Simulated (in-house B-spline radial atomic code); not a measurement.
# Mt⁺: ionisation energy by several methods

Aim: the ionisation energy of Mt⁺ by several methods, each as the difference of two self-consistent energies (Mt⁺ and the next ion, [Rn] 5f14 6d5 7s2).

Program: in-house B-spline radial atomic code version 1. Level of theory: Dirac-Coulomb, several functionals; spherical all-electron atom at the radial basis limit. These are calculated values, not measurements, unless marked.

## 1. The system

- element: meitnerium (Z = 109)
- charge: +1
- electrons: 108
- configuration: [Rn] 5f14 6d6 7s2
- nucleus: Fermi, rms radius 6.020 fm

The outer shells:

[Rn] 5f14 6d6 7s2
```
[Rn] core
5f [↑↓][↑↓][↑↓][↑↓][↑↓][↑↓][↑↓]
6d [↑↓][↑ ][↑ ][↑ ][↑ ]
7s [↑↓]
```

The boxes only draw the filling; these runs are spin-restricted and spherical.

The configuration is taken from the isoelectronic series, and need not be the lowest at this charge.

## 2. exchange-only LDA

Input settings:

```ini
Z = 109
electrons = 108.0
configuration = [Rn] 5f14 6d6 7s2
hamiltonian = dirac
method = lda,
spin_polarised = False
nucleus = fermi
rms_radius = 6.019619753085271
mass_number = 277
atomic_mass = 277.153525
speed_of_light = 137.035999084
```

Main fields of the result record, rounded:

```text
{
  "status": "converged",
  "scf [iteration, energy, orbital gradient]": [
    [1, -43910.4259893, 3.37],
    [2, -43915.713663, 0.411],
    [3, -43916.8112746, 0.12],
    [4, -43916.8704291, 0.0506],
    [5, -43916.8732746, 0.0139],
    [6, -43916.8740201, 0.00699],
    [7, -43916.8752903, 0.00139],
    [8, -43916.8753664, 0.000154],
    [9, -43916.8753675, 1.52e-05],
    [10, -43916.8753675, 3.35e-07]
  ],
  "energy [hartree]": {"total": -43916.8753675, "kinetic": 60830.4292018, "nuclear": -119900.514933, "coulomb": 15784.5899062, "xc": -631.379542221},
  "breit [hartree]": {"gaunt": 79.69692, "retardation": -8.140383, "frequency_dependence": -2.233887},
  "qed [hartree]": {"self_energy": 74.98081, "uehling": -25.35807, "wichmann_kroll": 1.576358},
  "recoil [hartree]": 0.0433442,
  "total_with_corrections [hartree]": -43796.3102845,
  "orbitals [hartree, bohr; first row names the columns]": [
    ["name", "occ", "eps", "<r>", "<r^2>", "<1/r>", "r_max", "density_at_nucleus", "small_component", "breit_shift", "self_energy", "hyperfine_A/g_I (MHz)"],
    ["1s1/2", 2.0, -6529.0036, 0.010352, 0.00015538, 173.44, 0.0056839, 8390900.0, 0.19177, 34.804, 26.945, 1164300000.0],
    ["2s1/2", 2.0, -1309.0366, 0.042476, 0.0022166, 46.01, 0.036535, 1735100.0, 0.047007, 5.1742, 5.1266, 219870000.0],
    ["2p1/2", 2.0, -1274.3564, 0.033207, 0.0014432, 46.49, 0.02425, 335530.0, 0.047596, 8.305, 1.2842, 84482000.0],
    ["2p3/2", 4.0, -933.11497, 0.046056, 0.0025918, 27.822, 0.035729, "-", 0.036653, 4.5063, 0.63628, 2862000.0],
    ["3s1/2", 2.0, -347.96836, 0.11214, 0.01458, 16.241, 0.10476, 427830.0, 0.016479, 1.3022, 1.2098, 53426000.0],
    ["3p1/2", 2.0, -331.01072, 0.10387, 0.012769, 16.266, 0.095485, 93262.0, 0.016557, 1.9451, 0.35197, 21574000.0],
    ["3p3/2", 4.0, -249.04764, 0.12678, 0.01874, 11.292, 0.11781, "-", 0.013298, 1.0926, 0.19276, 733090.0],
    ["3d3/2", 4.0, -222.22218, 0.10819, 0.013753, 11.197, 0.089218, "-", 0.013208, 0.99849, 0.0065218, 391710.0],
    ["3d5/2", 6.0, -207.71823, 0.11451, 0.01528, 10.413, 0.094767, "-", 0.012506, 0.77075, 0.033775, 138050.0],
    ["4s1/2", 2.0, -97.779835, 0.24086, 0.065741, 6.9301, 0.23197, 124150.0, 0.0063695, 0.39466, 0.34819, 15447000.0],
    ["4p1/2", 2.0, -89.546545, 0.23645, 0.063924, 6.8522, 0.22622, 27256.0, 0.0062965, 0.56054, 0.098927, 6185700.0],
    ["4p3/2", 4.0, -66.455303, 0.27879, 0.088359, 5.1532, 0.26746, "-", 0.0050329, 0.3031, 0.054141, 209290.0],
    ["4d3/2", 4.0, -53.534156, 0.27048, 0.08429, 4.9876, 0.25342, "-", 0.0048098, 0.25686, 0.0031213, 105650.0],
    ["4d5/2", 6.0, -49.694981, 0.28194, 0.091345, 4.7078, 0.26423, "-", 0.004543, 0.19591, 0.0099342, 37001.0],
    ["5s1/2", 2.0, -24.720745, 0.47911, 0.25707, 3.1962, 0.46382, 36756.0, 0.0023732, 0.12091, 0.10284, 4568100.0],
    ["5p1/2", 2.0, -21.09597, 0.48807, 0.26798, 3.0933, 0.46886, 7810.4, 0.0022679, 0.16152, 0.028062, 1763200.0],
    ["5p3/2", 4.0, -14.61025, 0.57317, 0.36896, 2.4309, 0.54767, "-", 0.001757, 0.083368, 0.014991, 58201.0],
    ["4f5/2", 6.0, -32.690885, 0.2616, 0.079098, 4.4911, 0.21671, "-", 0.0041947, 0.14406, -0.0018897, 20184.0],
    ["4f7/2", 8.0, -31.574482, 0.26697, 0.08222, 4.3868, 0.22129, "-", 0.0040843, 0.11561, 0.0015938, 10516.0],
    ["5d3/2", 4.0, -9.3114173, 0.6109, 0.42336, 2.223, 0.56895, "-", 0.0015187, 0.061973, 0.00084794, 25997.0],
    ["5d5/2", 6.0, -8.3799677, 0.63746, 0.46077, 2.1064, 0.59191, "-", 0.0014126, 0.046322, 0.0024573, 8961.3],
    ["6s1/2", 2.0, -4.4161764, 1.0021, 1.1197, 1.3878, 0.93473, 8443.9, 0.00066041, 0.028245, 0.023611, 1049100.0],
    ["6p1/2", 2.0, -3.1736368, 1.0793, 1.3051, 1.273, 0.98762, 1596.9, 0.00056833, 0.033025, 0.0057216, 360030.0],
    ["6p3/2", 4.0, -1.9340246, 1.3233, 1.9655, 0.9887, 1.1884, "-", 0.00038128, 0.014749, 0.0026555, 10324.0],
    ["5f5/2", 6.0, -2.2348502, 0.7682, 0.69155, 1.7005, 0.64969, "-", 0.00096862, 0.022982, -0.00030906, 3380.8],
    ["5f7/2", 8.0, -2.0539303, 0.78783, 0.72814, 1.6546, 0.66317, "-", 0.00092712, 0.017692, 0.00026688, 1727.7],
    ["6d3/2", 2.4, -0.57547755, 1.8103, 3.7991, 0.71465, 1.4711, "-", 0.00019979, 0.0061291, 8.5354e-05, 2611.9],
    ["6d5/2", 3.6, -0.48643612, 1.9507, 4.4287, 0.66037, 1.5644, "-", 0.00017116, 0.004174, 0.00022635, 825.54],
    ["7s1/2", 2.0, -0.5677062, 2.5463, 7.2857, 0.50144, 2.2203, 1076.3, 9.9277e-05, 0.0035918, 0.0030093, 133720.0]
  ],
  "sum_r [bohr^k]": {"-1": 1100.677, "1": 58.28685, "2": 72.22731},
  "density_at_nucleus [bohr^-3]": 22379450.0,
  "radius_at_0.001 [bohr]": 4.277,
  "radius_enclosing [bohr]": {"0.5": 0.312, "0.9": 1.261, "0.99": 2.932},
  "slater [hartree]": {
    "F0(6d3/2,6d3/2)": 0.50011,
    "F2(6d3/2,6d3/2)": 0.26369,
    "F0(6d3/2,6d5/2)": 0.48124,
    "F2(6d3/2,6d5/2)": 0.25219,
    "G2(6d3/2,6d5/2)": 0.2509,
    "G4(6d3/2,6d5/2)": 0.16685,
    "F0(6d3/2,7s1/2)": 0.4012,
    "G2(6d3/2,7s1/2)": 0.13513,
    "F0(6d5/2,6d5/2)": 0.46454,
    "F2(6d5/2,6d5/2)": 0.24384,
    "F4(6d5/2,6d5/2)": 0.16179,
    "F0(6d5/2,7s1/2)": 0.39264,
    "G2(6d5/2,7s1/2)": 0.15039,
    "F0(7s1/2,7s1/2)": 0.35402
  },
  "ionisation_energy [hartree]": 0.71046554,
  "ionisation_energy_with_corrections [hartree]": 0.71147815
}
```

It took 4.8 s on 1 thread, shared host.

The run also solves the next ion with the same method; the record keeps the difference, ionisation_energy. radius_at_0.001 is where the density falls to 0.001 electrons per bohr³.

Radial density 4πr²n(r) and radial functions P(r) = rR(r):

| r (bohr) | 4πr²n | 6d5/2 | 7s1/2 |
| --- | --- | --- | --- |
| 0.00145 | 89.09 | 0.0000 | 0.0554 |
| 0.00229 | 130.3 | 0.0001 | 0.0636 |
| 0.00363 | 171.4 | 0.0004 | 0.0656 |
| 0.00574 | 192.3 | 0.0015 | 0.0540 |
| 0.00909 | 179.4 | 0.0050 | 0.0200 |
| 0.0144 | 162.2 | 0.0158 | -0.0371 |
| 0.0228 | 195.1 | 0.0441 | -0.0890 |
| 0.0361 | 216.3 | 0.1032 | -0.0674 |
| 0.0571 | 181.3 | 0.1767 | 0.0612 |
| 0.0903 | 221.7 | 0.1551 | 0.1218 |
| 0.143 | 158.9 | -0.0843 | -0.0888 |
| 0.226 | 171.6 | -0.2511 | -0.1219 |
| 0.358 | 81.20 | 0.1253 | 0.2298 |
| 0.567 | 66.84 | 0.3553 | -0.0602 |
| 0.897 | 32.49 | -0.2656 | -0.3451 |
| 1.42 | 12.16 | -0.7868 | 0.3183 |
| 2.25 | 3.936 | -0.6313 | 0.7377 |
| 3.56 | 0.6953 | -0.2529 | 0.4224 |
| 5.63 | 0.02339 | -0.0452 | 0.0833 |
| 8.91 | 5.710e-05 | -0.0024 | 0.0040 |

On the record's full grid the radial density has clear maxima near r = 0.0057, 0.036, 0.090, 0.23 bohr.

## 3. relativistic LDA

Changes to the settings of step 2:

```diff
@@ -4,3 +4,3 @@
 hamiltonian = dirac
-method = lda,
+method = lda_x_rel,vwn
 spin_polarised = False
```

Main fields:

```text
{
  "status": "converged",
  "iterations": 10,
  "energy [hartree]": {"total": -43796.0697496, "kinetic": 60286.1710428, "nuclear": -119330.919826, "coulomb": 15758.0683392, "xc": -509.389305242},
  "qed [hartree]": {"self_energy": 74.12521, "uehling": -24.99422, "wichmann_kroll": 1.556786},
  "recoil [hartree]": 0.04349819,
  "orbitals [hartree, bohr; first row names the columns]": [
    ["name", "occ", "eps", "<r>"],
    ["1s1/2", 2.0, -6475.5676, 0.010411],
    ["2s1/2", 2.0, -1298.8969, 0.042711],
    ["2p1/2", 2.0, -1263.6479, 0.033446],
    ["2p3/2", 4.0, -928.64666, 0.046212],
    ["3s1/2", 2.0, -345.6881, 0.11263],
    ["3p1/2", 2.0, -328.7253, 0.10438],
    ["3p3/2", 4.0, -248.10734, 0.12712],
    ["3d3/2", 4.0, -221.68942, 0.10842],
    ["3d5/2", 6.0, -207.31319, 0.11471],
    ["4s1/2", 2.0, -97.233468, 0.24174],
    ["4p1/2", 2.0, -89.024785, 0.23738],
    ["4p3/2", 4.0, -66.286404, 0.27941],
    ["4d3/2", 4.0, -53.497898, 0.27088],
    ["4d5/2", 6.0, -49.689105, 0.28228],
    ["5s1/2", 2.0, -24.62553, 0.48066],
    ["5p1/2", 2.0, -21.015077, 0.48974],
    ["5p3/2", 4.0, -14.622875, 0.57422],
    ["4f5/2", 6.0, -32.77669, 0.26173],
    ["4f7/2", 8.0, -31.663935, 0.26708],
    ["5d3/2", 4.0, -9.363192, 0.61145],
    ["5d5/2", 6.0, -8.4379569, 0.63786],
    ["6s1/2", 2.0, -4.4429841, 1.0052],
    ["6p1/2", 2.0, -3.2063093, 1.0828],
    ["6p3/2", 4.0, -1.9834676, 1.3243],
    ["5f5/2", 6.0, -2.3101229, 0.76712],
    ["5f7/2", 8.0, -2.1290996, 0.78657],
    ["6d3/2", 2.4, -0.62757626, 1.7994],
    ["6d5/2", 3.6, -0.53774931, 1.9336],
    ["7s1/2", 2.0, -0.60898228, 2.5321]
  ],
  "sum_r [bohr^k]": {"-1": 1095.44, "1": 58.20531, "2": 71.61574},
  "ionisation_energy [hartree]": 0.764141634
}
```

It took 4.9 s on 1 thread, shared host.

(Part 1 of 2 ends here.)
